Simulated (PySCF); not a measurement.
# C3H8BGa: NMR shifts at several levels of theory

How much do the NMR shifts of C3H8BGa (`B[CH2][GaH][CH]=C`) depend on the level of theory, and what does each level cost?

Programs: PySCF 2.14.0, with density-fitted response routines of our own. Each step states its level of theory. These are calculated values for one molecule in the gas phase, unless marked as measured. Atoms count from 0, in the outputs and in this text.

1 further run of the same task is left out (for a known fault of the program). Runs told in other sessions of the task aren't counted.

### 1 The starting structure

13 atoms, charge 0, multiplicity 1; geometry from: GFN2-xTB. The atoms were then displaced at random by about 0.01 Å, so the start is not that level's minimum.

Bonds of the start (Å): B0–C1 1.51, C1–Ga2 2.06, Ga2–C3 2.08, C3–C4 1.32, B0–H5 1.17, B0–H6 1.19, C1–H7 1.08, C1–H8 1.09, Ga2–H9 1.62, C3–H10 1.07, C4–H11 1.09, C4–H12 1.08.

### 2 Optimising the geometry at PBE0-D3(BJ)/def2-SVP

Job settings and geometry (Å):

```
{"job": {"xc": "PBE0", "basis": "def2-SVP", "d3": "d3bj", "grid": 1, "shake": 0.01, "kind": "geom"}, "charge": 0, "multiplicity": 1}
B     -1.872340    -0.612380    -0.947610
C     -1.178400    -1.200820     0.252740
Ga    -0.230150     0.447820     1.050430
C      1.637490     1.105400     0.429540
C      2.144710     0.558920    -0.664310
H     -1.348820    -0.494080    -1.989600
H     -2.967000    -0.151930    -0.839110
H     -1.786390    -1.572420     1.060900
H     -0.367850    -1.900500     0.060710
H     -0.880900     1.254160     2.289990
H      2.135420     1.889470     0.963980
H      3.111980     0.868380    -1.050550
H      1.608080    -0.208910    -1.211180
```

The run is started by

```sh
$ OMP_NUM_THREADS=1 python probes_run.py task.json out
```

The driver reads the jobs from task.json and runs them one after another.

The program printed:

```text
step   0  E = -2067.99122954  max force = 0.050272
step   1  E = -2067.99987791  max force = 0.017093
step   2  E = -2068.00112152  max force = 0.002562
step   3  E = -2068.00128687  max force = 0.001375
step   4  E = -2068.00135442  max force = 0.001048
step   5  E = -2068.00137226  max force = 0.000444
step   6  E = -2068.00138709  max force = 0.000568
step   7  E = -2068.00139722  max force = 0.000491
step   8  E = -2068.00140312  max force = 0.000277
optimisation converged
```

Wall time 63 s (1 thread of Arm Neoverse V1, shared host); peak memory 0.54 GiB.

Step by step:

| step | energy from step 0 (eV) | largest force component (eV/Å) |
| --- | --- | --- |
| 0 | 0.0000 | 2.5851 |
| 1 | -0.2353 | 0.8790 |
| 2 | -0.2692 | 0.1317 |
| 3 | -0.2737 | 0.0707 |
| 4 | -0.2755 | 0.0539 |
| 5 | -0.2760 | 0.0228 |
| 6 | -0.2764 | 0.0292 |
| 7 | -0.2767 | 0.0252 |
| 8 | -0.2768 | 0.0142 |

Distances of close pairs at the start and the end, largest changes first:

| bond | before (Å) | after (Å) | change (Å) |
| --- | --- | --- | --- |
| Ga2–C3 | 2.075 | 1.948 | -0.128 |
| C1–Ga2 | 2.062 | 2.015 | -0.047 |
| Ga2–H9 | 1.616 | 1.569 | -0.047 |
| B0–H5 | 1.172 | 1.214 | +0.041 |
| C3–H10 | 1.072 | 1.098 | +0.026 |
| C1–H7 | 1.077 | 1.100 | +0.023 |
| B0–H6 | 1.193 | 1.214 | +0.021 |
| C3–C4 | 1.324 | 1.342 | +0.018 |

The final coordinates are the input of the step that follows.

| at the end point | value |
| --- | --- |
| point group (found at 0.08 Å tolerance) | C1 |
| rotational constants (GHz, main isotopes) | 4.482, 2.587, 1.824 |
| dipole moment (D) | 1.66 |

### 3 NMR shieldings: HF/pcSseg-1

Job settings and geometry (Å):

```
{"job": {"kind": "nmr", "xc": "HF", "basis": "pcSseg-1", "pop": false}, "charge": 0, "multiplicity": 1}
B     -1.715030    -0.535433    -0.955161
C     -1.092915    -1.158740     0.280895
Ga    -0.242653     0.460787     1.127263
C      1.492028     1.022117     0.442745
C      1.987441     0.506845    -0.692790
H     -1.099018    -0.467680    -1.998566
H     -2.805935    -0.005382    -0.904104
H     -1.778407    -1.498243     1.071562
H     -0.245726    -1.844104     0.123486
H     -0.977026     1.145427     2.332702
H      2.084204     1.789653     0.957881
H      2.949458     0.826275    -1.113697
H      1.449851    -0.258273    -1.266479
```

Level: GIAO HF/pcSseg-1 NMR shielding, non-relativistic, gas phase.

The program printed:

```text
final grid: 101104 points
cycle   1  E = -2065.8225533098  dE = -1.471e-01  |g| = 5.514e-01  |ddm| = 3.050e+00
cycle   2  E = -2065.8819836557  dE = -5.943e-02  |g| = 3.092e-01  |ddm| = 5.738e-01
cycle   3  E = -2065.8914301668  dE = -9.447e-03  |g| = 7.236e-02  |ddm| = 1.927e-01
cycle   4  E = -2065.8929192369  dE = -1.489e-03  |g| = 8.552e-03  |ddm| = 9.761e-02
cycle   5  E = -2065.8929660754  dE = -4.684e-05  |g| = 3.086e-03  |ddm| = 1.700e-02
cycle   6  E = -2065.8929718807  dE = -5.805e-06  |g| = 1.200e-03  |ddm| = 4.848e-03
cycle   7  E = -2065.8929731305  dE = -1.250e-06  |g| = 3.644e-04  |ddm| = 2.855e-03
cycle   8  E = -2065.8929732511  dE = -1.205e-07  |g| = 1.383e-04  |ddm| = 8.163e-04
cycle   9  E = -2065.8929732668  dE = -1.578e-08  |g| = 4.413e-05  |ddm| = 2.835e-04
cycle  10  E = -2065.8929732689  dE = -2.082e-09  |g| = 1.467e-05  |ddm| = 1.066e-04
cycle  11  E = -2065.8929732692  dE = -2.487e-10  |g| = 5.588e-06  |ddm| = 3.600e-05
converged SCF energy = -2065.8929732692

GIAO shielding tensors (ppm)
atom      isotropic    diamagn.    paramagn.     s11        s22        s33       span
  0 B       47.619     188.744    -141.125    -29.619     34.058    138.420    168.039
  1 C      148.680     256.824    -108.143     58.825    177.646    209.570    150.746
  2 Ga    1355.939    2638.675   -1282.737   1229.845   1371.261   1466.710    236.865
  3 C       40.958     262.655    -221.698    -94.403     25.412    191.864    286.267
  4 C       35.968     255.294    -219.326   -112.701     52.339    168.265    280.966
  5 H       25.094      29.685      -4.591     19.831     25.929     29.521      9.690
  6 H       25.307      29.181      -3.874     20.313     26.411     29.196      8.882
  7 H       28.905      30.721      -1.816     25.936     26.529     34.250      8.314
  8 H       29.154      32.730      -3.576     25.911     27.337     34.216      8.305
  9 H       26.323      29.284      -2.961     21.277     21.394     36.299     15.021
 10 H       24.977      31.029      -6.052     23.437     24.017     27.477      4.040
 11 H       24.692      28.744      -4.051     21.683     23.630     28.765      7.082
 12 H       24.980      33.276      -8.296     21.732     23.300     29.909      8.176
```

It took 8.4 s on 1 thread of Arm Neoverse V1, shared host; peak memory 0.89 GiB.

Shifts follow as δ = σ(reference) − σ, with reference shieldings (ppm) from runs at the same level and on the same kind of geometry: 1H TMS 31.69, 13C TMS 190.8, 11B BF3·OEt2 115.3, 71Ga GaH4- 1839. The references are single molecules in the gas phase. Shifts against hydride references such as AlH4− lie on their own scale. Atoms listed in one row are averaged.

| atoms | environment | σ (ppm) | δ (ppm) |
| --- | --- | --- | --- |
| C4 | terminal =CH2 carbon | 36.0 | 154.9 |
| C3 | alkene CH | 41.0 | 149.9 |
| C1 | sp3 CH2 bonded to B and Ga | 148.7 | 42.2 |
| H11 | hydrogen on a terminal =CH2 carbon | 24.69 | 6.99 |
| H10 | hydrogen on an alkene CH | 24.98 | 6.71 |
| H12 | hydrogen on a terminal =CH2 carbon | 24.98 | 6.71 |
| H5, H6 | hydrogen on a boron bonded to C | 25.20 | 6.49 |
| H9 | hydrogen on a Ga bonded to 2 C | 26.32 | 5.36 |
| H7, H8 | hydrogen on an sp3 CH2 bonded to B and Ga | 29.03 | 2.66 |
| B0 | boron bonded to C, 2 H | 47.6 | 67.7 |
| Ga2 | Ga bonded to 2 C, H | 1356 | 483 |

### 4 Shielding tensors: LDA/pcSseg-1

Settings changed since step 3:

```diff
@@ -1,2 +1,2 @@
-{"job": {"kind": "nmr", "xc": "HF", "basis": "pcSseg-1", "pop": false}, "charge": 0, "multiplicity": 1}
+{"job": {"kind": "nmr", "xc": "LDA", "basis": "pcSseg-1", "pop": false}, "charge": 0, "multiplicity": 1}
 B     -1.715030    -0.535433    -0.955161
```

With the program's defaults for keys left out, this is: GIAO LDA/pcSseg-1 NMR shielding, non-relativistic, gas phase.

The program printed:

```text
coarse grid: 47912 points
cycle   1  E = -2063.8936209824  dE = -3.461e-01  |g| = 1.533e+00  |ddm| = 3.324e+00
cycle   2  E = -2063.2747466591  dE =  6.189e-01  |g| = 2.367e+00  |ddm| = 2.338e+00
cycle   3  E = -2064.1161770604  dE = -8.414e-01  |g| = 2.849e-01  |ddm| = 1.935e+00
cycle   4  E = -2064.1334405879  dE = -1.726e-02  |g| = 1.992e-01  |ddm| = 4.662e-01
cycle   5  E = -2064.1424086966  dE = -8.968e-03  |g| = 9.338e-02  |ddm| = 1.925e-01
cycle   6  E = -2064.1447290863  dE = -2.320e-03  |g| = 1.464e-02  |ddm| = 7.797e-02
cycle   7  E = -2064.1447755821  dE = -4.650e-05  |g| = 3.567e-03  |ddm| = 1.841e-02
cycle   8  E = -2064.1447790094  dE = -3.427e-06  |g| = 1.071e-03  |ddm| = 4.770e-03
final grid: 101104 points
cycle   9  E = -2064.1447748292  dE =  5.882e-07  |g| = 1.774e-03  |ddm| = 3.291e-03
cycle  10  E = -2064.1447724038  dE =  2.425e-06  |g| = 3.313e-03  |ddm| = 4.681e-03
cycle  11  E = -2064.1447757671  dE = -3.363e-06  |g| = 6.134e-04  |ddm| = 2.954e-03
cycle  12  E = -2064.1447758730  dE = -1.059e-07  |g| = 9.266e-05  |ddm| = 5.347e-04
cycle  13  E = -2064.1447758752  dE = -2.212e-09  |g| = 1.837e-05  |ddm| = 8.563e-05
cycle  14  E = -2064.1447758753  dE = -9.004e-11  |g| = 3.931e-06  |ddm| = 1.882e-05
converged SCF energy = -2064.1447758753

GIAO shielding tensors (ppm)
atom      isotropic    diamagn.    paramagn.     s11        s22        s33       span
  0 B       18.304     193.778    -175.474    -63.074    -13.167    131.153    194.227
  1 C      108.534     257.132    -148.598     -7.891    140.299    193.194    201.085
  2 Ga     937.408    2639.711   -1702.303    732.540    877.478   1202.206    469.666
  3 C       13.666     259.588    -245.922   -109.408    -17.255    167.663    277.071
  4 C       22.308     256.796    -234.488   -100.011     10.323    156.611    256.621
  5 H       23.179      29.463      -6.283     16.641     24.682     28.216     11.574
  6 H       23.595      28.569      -4.974     17.646     25.488     27.652     10.007
  7 H       26.209      29.270      -3.061     23.316     24.725     30.586      7.270
  8 H       26.699      31.938      -5.238     23.814     24.616     31.669      7.855
  9 H       23.762      27.927      -4.165     18.889     19.370     33.026     14.137
 10 H       23.386      29.317      -5.931     20.413     23.340     26.405      5.992
 11 H       23.515      27.916      -4.400     21.271     23.227     26.047      4.775
 12 H       23.870      33.100      -9.229     20.719     22.923     27.969      7.251
```

Run time: 18 s. Hardware: 1 thread of Arm Neoverse V1, shared host; peak memory 0.73 GiB.

This run: δ C3 167.1, C4 158.4, C1 72.2, B0 74.6, H10 7.44, H5 7.44 ppm (means over like atoms).

### 5 Nuclear shieldings: PBE/pcSseg-1

Settings changed since step 4:

```diff
@@ -1,2 +1,2 @@
-{"job": {"kind": "nmr", "xc": "LDA", "basis": "pcSseg-1", "pop": false}, "charge": 0, "multiplicity": 1}
+{"job": {"kind": "nmr", "xc": "PBE", "basis": "pcSseg-1", "pop": false}, "charge": 0, "multiplicity": 1}
 B     -1.715030    -0.535433    -0.955161
```

Level: GIAO PBE/pcSseg-1 NMR shielding, non-relativistic, gas phase.

The program printed:

```text
coarse grid: 47912 points
cycle   1  E = -2067.8339744674  dE = -3.509e-01  |g| = 1.445e+00  |ddm| = 3.330e+00
cycle   2  E = -2067.2949365215  dE =  5.390e-01  |g| = 2.226e+00  |ddm| = 2.285e+00
cycle   3  E = -2068.0453499151  dE = -7.504e-01  |g| = 2.505e-01  |ddm| = 1.836e+00
cycle   4  E = -2068.0568430934  dE = -1.149e-02  |g| = 1.918e-01  |ddm| = 4.197e-01
cycle   5  E = -2068.0658892743  dE = -9.046e-03  |g| = 7.575e-02  |ddm| = 1.779e-01
cycle   6  E = -2068.0674409746  dE = -1.552e-03  |g| = 1.311e-02  |ddm| = 6.866e-02
cycle   7  E = -2068.0674797383  dE = -3.876e-05  |g| = 2.881e-03  |ddm| = 1.588e-02
cycle   8  E = -2068.0674820654  dE = -2.327e-06  |g| = 9.450e-04  |ddm| = 4.095e-03
final grid: 101104 points
cycle   9  E = -2068.0674606427  dE =  3.638e-07  |g| = 1.548e-03  |ddm| = 3.043e-03
cycle  10  E = -2068.0674588939  dE =  1.749e-06  |g| = 2.904e-03  |ddm| = 4.177e-03
cycle  11  E = -2068.0674612856  dE = -2.392e-06  |g| = 5.211e-04  |ddm| = 2.652e-03
cycle  12  E = -2068.0674613641  dE = -7.854e-08  |g| = 7.126e-05  |ddm| = 4.551e-04
cycle  13  E = -2068.0674613655  dE = -1.415e-09  |g| = 1.474e-05  |ddm| = 6.910e-05
cycle  14  E = -2068.0674613656  dE = -7.458e-11  |g| = 2.920e-06  |ddm| = 1.687e-05
converged SCF energy = -2068.0674613656

GIAO shielding tensors (ppm)
atom      isotropic    diamagn.    paramagn.     s11        s22        s33       span
  0 B       27.015     193.701    -166.686    -51.254      2.128    130.171    181.424
  1 C      116.319     256.613    -140.294     10.526    146.273    192.159    181.633
  2 Ga    1028.920    2640.024   -1611.105    852.069    994.489   1240.201    388.132
  3 C       22.918     259.621    -236.703    -96.052     -2.715    167.520    263.572
  4 C       28.918     255.962    -227.044    -91.480     23.301    154.933    246.413
  5 H       23.907      30.006      -6.099     17.765     25.215     28.740     10.975
  6 H       24.279      28.990      -4.711     18.611     25.984     28.240      9.629
  7 H       26.984      29.678      -2.694     24.160     25.376     31.416      7.256
  8 H       27.400      32.436      -5.036     24.746     25.183     32.272      7.525
  9 H       24.578      28.646      -4.067     19.649     20.145     33.941     14.293
 10 H       24.008      30.036      -6.027     21.186     23.978     26.860      5.674
 11 H       24.024      28.326      -4.302     21.682     23.701     26.689      5.007
 12 H       24.379      33.549      -9.170     21.257     23.397     28.483      7.226
```

Run time: 22 s. Hardware: 1 thread of Arm Neoverse V1, shared host; peak memory 0.79 GiB.

Key values: δ C3 157.1, C4 151.1, C1 63.7, B0 67.8, H10 7.19, H11 7.17 ppm.

### 6 Shielding tensors: BLYP/pcSseg-1

Settings changed since step 5:

```diff
@@ -1,2 +1,2 @@
-{"job": {"kind": "nmr", "xc": "PBE", "basis": "pcSseg-1", "pop": false}, "charge": 0, "multiplicity": 1}
+{"job": {"kind": "nmr", "xc": "BLYP", "basis": "pcSseg-1", "pop": false}, "charge": 0, "multiplicity": 1}
 B     -1.715030    -0.535433    -0.955161
```

Method: GIAO BLYP/pcSseg-1 NMR shielding, non-relativistic, gas phase.

The program printed:

```text
coarse grid: 47912 points
cycle   1  E = -2068.3165164452  dE = -3.345e-01  |g| = 1.485e+00  |ddm| = 3.346e+00
cycle   2  E = -2067.6877161794  dE =  6.288e-01  |g| = 2.334e+00  |ddm| = 2.415e+00
cycle   3  E = -2068.5401002968  dE = -8.524e-01  |g| = 2.791e-01  |ddm| = 1.973e+00
cycle   4  E = -2068.5563618185  dE = -1.626e-02  |g| = 2.030e-01  |ddm| = 4.606e-01
cycle   5  E = -2068.5659574240  dE = -9.596e-03  |g| = 8.833e-02  |ddm| = 1.911e-01
cycle   6  E = -2068.5680421682  dE = -2.085e-03  |g| = 1.574e-02  |ddm| = 7.864e-02
cycle   7  E = -2068.5681010793  dE = -5.891e-05  |g| = 3.402e-03  |ddm| = 1.992e-02
cycle   8  E = -2068.5681042519  dE = -3.173e-06  |g| = 1.316e-03  |ddm| = 4.977e-03
final grid: 101104 points
cycle   9  E = -2068.5680709835  dE =  9.926e-07  |g| = 2.329e-03  |ddm| = 3.864e-03
cycle  10  E = -2068.5680666022  dE =  4.381e-06  |g| = 4.581e-03  |ddm| = 6.320e-03
cycle  11  E = -2068.5680724176  dE = -5.815e-06  |g| = 6.767e-04  |ddm| = 4.082e-03
cycle  12  E = -2068.5680725491  dE = -1.315e-07  |g| = 1.089e-04  |ddm| = 5.956e-04
cycle  13  E = -2068.5680725525  dE = -3.394e-09  |g| = 1.705e-05  |ddm| = 9.976e-05
cycle  14  E = -2068.5680725526  dE = -9.913e-11  |g| = 3.011e-06  |ddm| = 2.091e-05
converged SCF energy = -2068.5680725526

GIAO shielding tensors (ppm)
atom      isotropic    diamagn.    paramagn.     s11        s22        s33       span
  0 B       25.390     193.509    -168.119    -52.561      2.764    125.965    178.526
  1 C      112.050     255.523    -143.473      5.802    142.977    187.372    181.570
  2 Ga    1003.780    2640.116   -1636.336    806.966    970.125   1234.249    427.283
  3 C       16.324     258.473    -242.149   -105.616     -7.135    161.721    267.337
  4 C       25.125     255.309    -230.184    -96.450     21.859    149.966    246.416
  5 H       24.332      30.496      -6.163     18.385     25.565     29.047     10.662
  6 H       24.697      29.297      -4.600     19.197     26.325     28.569      9.372
  7 H       27.328      29.724      -2.396     24.621     25.757     31.607      6.986
  8 H       27.730      32.703      -4.973     25.152     25.582     32.455      7.302
  9 H       24.709      29.006      -4.297     19.789     20.342     33.997     14.209
 10 H       24.271      29.995      -5.724     21.309     24.325     27.179      5.870
 11 H       24.326      28.334      -4.008     22.026     23.973     26.979      4.953
 12 H       24.687      33.990      -9.303     21.666     23.680     28.715      7.049
```

Run time: 22 s. Hardware: 1 thread of Arm Neoverse V1, shared host; peak memory 0.95 GiB.

This run: δ C3 159.0, C4 150.2, C1 63.3, B0 67.5, H10 7.09, H11 7.04 ppm.

### 7 NMR shieldings: BP86/pcSseg-1

Settings changed since step 6:

```diff
@@ -1,2 +1,2 @@
-{"job": {"kind": "nmr", "xc": "BLYP", "basis": "pcSseg-1", "pop": false}, "charge": 0, "multiplicity": 1}
+{"job": {"kind": "nmr", "xc": "BP86", "basis": "pcSseg-1", "pop": false}, "charge": 0, "multiplicity": 1}
 B     -1.715030    -0.535433    -0.955161
```

Method: GIAO BP86/pcSseg-1 NMR shielding, non-relativistic, gas phase.

The program printed:

```text
coarse grid: 47912 points
cycle   1  E = -2068.6058295746  dE = -3.492e-01  |g| = 1.440e+00  |ddm| = 3.325e+00
cycle   2  E = -2068.0786991569  dE =  5.271e-01  |g| = 2.218e+00  |ddm| = 2.241e+00
cycle   3  E = -2068.8151510296  dE = -7.365e-01  |g| = 2.452e-01  |ddm| = 1.804e+00
cycle   4  E = -2068.8260717318  dE = -1.092e-02  |g| = 1.886e-01  |ddm| = 4.153e-01
cycle   5  E = -2068.8349548384  dE = -8.883e-03  |g| = 7.288e-02  |ddm| = 1.747e-01
cycle   6  E = -2068.8363997942  dE = -1.445e-03  |g| = 1.279e-02  |ddm| = 6.627e-02
cycle   7  E = -2068.8364364246  dE = -3.663e-05  |g| = 2.889e-03  |ddm| = 1.514e-02
cycle   8  E = -2068.8364388056  dE = -2.381e-06  |g| = 9.385e-04  |ddm| = 4.011e-03
final grid: 101104 points
cycle   9  E = -2068.8364078036  dE =  3.235e-07  |g| = 1.528e-03  |ddm| = 2.987e-03
cycle  10  E = -2068.8364061223  dE =  1.681e-06  |g| = 2.855e-03  |ddm| = 4.072e-03
cycle  11  E = -2068.8364084344  dE = -2.312e-06  |g| = 4.652e-04  |ddm| = 2.588e-03
cycle  12  E = -2068.8364084972  dE = -6.281e-08  |g| = 7.412e-05  |ddm| = 4.137e-04
cycle  13  E = -2068.8364084640  dE =  3.317e-08  |g| = 1.412e-05  |ddm| = 6.946e-05
cycle  14  E = -2068.8364084641  dE = -5.593e-11  |g| = 2.790e-06  |ddm| = 1.597e-05
converged SCF energy = -2068.8364084641

GIAO shielding tensors (ppm)
atom      isotropic    diamagn.    paramagn.     s11        s22        s33       span
  0 B       28.550     193.316    -164.767    -48.655      4.536    129.767    178.422
  1 C      116.280     257.264    -140.984     10.762    146.401    191.677    180.915
  2 Ga    1012.685    2640.137   -1627.452    826.462    976.829   1234.764    408.302
  3 C       22.609     260.046    -237.438    -96.002     -3.040    166.868    262.870
  4 C       28.700     256.283    -227.583    -91.500     23.411    154.189    245.690
  5 H       24.040      30.067      -6.027     18.014     25.290     28.817     10.802
  6 H       24.410      29.097      -4.688     18.841     26.059     28.329      9.488
  7 H       27.095      29.728      -2.633     24.289     25.480     31.516      7.227
  8 H       27.513      32.585      -5.071     24.900     25.275     32.365      7.465
  9 H       24.579      28.700      -4.121     19.657     20.172     33.909     14.252
 10 H       24.093      30.021      -5.928     21.322     24.049     26.910      5.588
 11 H       24.107      28.353      -4.247     21.785     23.789     26.746      4.960
 12 H       24.458      33.623      -9.165     21.374     23.450     28.552      7.178
```

Wall time 22 s (1 thread of Arm Neoverse V1, shared host); peak memory 0.95 GiB.

This run: δ C3 157.1, C4 151.0, C1 63.5, B0 66.7, H10 7.17, H11 7.16 ppm.

### 8 Nuclear shieldings: OPBE/pcSseg-1

Settings changed since step 7:

```diff
@@ -1,2 +1,2 @@
-{"job": {"kind": "nmr", "xc": "BP86", "basis": "pcSseg-1", "pop": false}, "charge": 0, "multiplicity": 1}
+{"job": {"kind": "nmr", "xc": "OPBE", "basis": "pcSseg-1", "pop": false}, "charge": 0, "multiplicity": 1}
 B     -1.715030    -0.535433    -0.955161
```

Method: GIAO OPBE/pcSseg-1 NMR shielding, non-relativistic, gas phase.

The program printed:

```text
coarse grid: 47912 points
cycle   1  E = -2068.8782299147  dE = -4.252e-01  |g| = 1.117e+00  |ddm| = 3.308e+00
cycle   2  E = -2068.5803244675  dE =  2.979e-01  |g| = 1.668e+00  |ddm| = 1.902e+00
cycle   3  E = -2069.0317128377  dE = -4.514e-01  |g| = 1.586e-01  |ddm| = 1.412e+00
cycle   4  E = -2069.0336239434  dE = -1.911e-03  |g| = 1.418e-01  |ddm| = 2.775e-01
cycle   5  E = -2069.0394095570  dE = -5.786e-03  |g| = 3.176e-02  |ddm| = 1.242e-01
cycle   6  E = -2069.0397057333  dE = -2.962e-04  |g| = 6.560e-03  |ddm| = 3.682e-02
cycle   7  E = -2069.0397147939  dE = -9.061e-06  |g| = 1.974e-03  |ddm| = 7.341e-03
final grid: 101104 points
cycle   8  E = -2069.0396973515  dE =  1.237e-06  |g| = 3.034e-03  |ddm| = 5.912e-03
cycle   9  E = -2069.0396914919  dE =  5.860e-06  |g| = 5.536e-03  |ddm| = 8.371e-03
cycle  10  E = -2069.0396996241  dE = -8.132e-06  |g| = 1.091e-03  |ddm| = 5.432e-03
cycle  11  E = -2069.0396999505  dE = -3.264e-07  |g| = 1.598e-04  |ddm| = 8.643e-04
cycle  12  E = -2069.0396999590  dE = -8.496e-09  |g| = 2.512e-05  |ddm| = 1.810e-04
cycle  13  E = -2069.0396999591  dE = -1.382e-10  |g| = 6.273e-06  |ddm| = 2.872e-05
converged SCF energy = -2069.0396999591

GIAO shielding tensors (ppm)
atom      isotropic    diamagn.    paramagn.     s11        s22        s33       span
  0 B       37.149     193.564    -156.415    -37.664     14.265    134.845    172.508
  1 C      129.525     257.682    -128.158     36.139    155.181    197.254    161.115
  2 Ga    1123.292    2641.192   -1517.900    992.386   1114.190   1263.299    270.913
  3 C       39.058     260.925    -221.867    -72.828     16.204    173.797    246.625
  4 C       39.838     256.200    -216.362    -77.305     36.302    160.516    237.821
  5 H       23.983      29.878      -5.895     17.965     25.221     28.764     10.799
  6 H       24.304      28.942      -4.638     18.672     25.952     28.288      9.616
  7 H       27.252      29.868      -2.616     24.379     25.429     31.947      7.568
  8 H       27.593      32.487      -4.895     25.127     25.140     32.511      7.384
  9 H       25.081      28.623      -3.542     20.113     20.458     34.672     14.560
 10 H       24.155      30.564      -6.410     21.663     24.036     26.764      5.100
 11 H       24.029      28.594      -4.565     21.533     23.716     26.837      5.304
 12 H       24.359      33.290      -8.932     21.184     23.355     28.537      7.353
```

It took 21 s on 1 thread of Arm Neoverse V1, shared host; peak memory 0.95 GiB.

This run: δ C3 146.1, C4 145.3, C1 55.6, B0 63.2, H11 7.20, H5 7.09 ppm (means over like atoms).

(Part 1 of 2 ends here.)
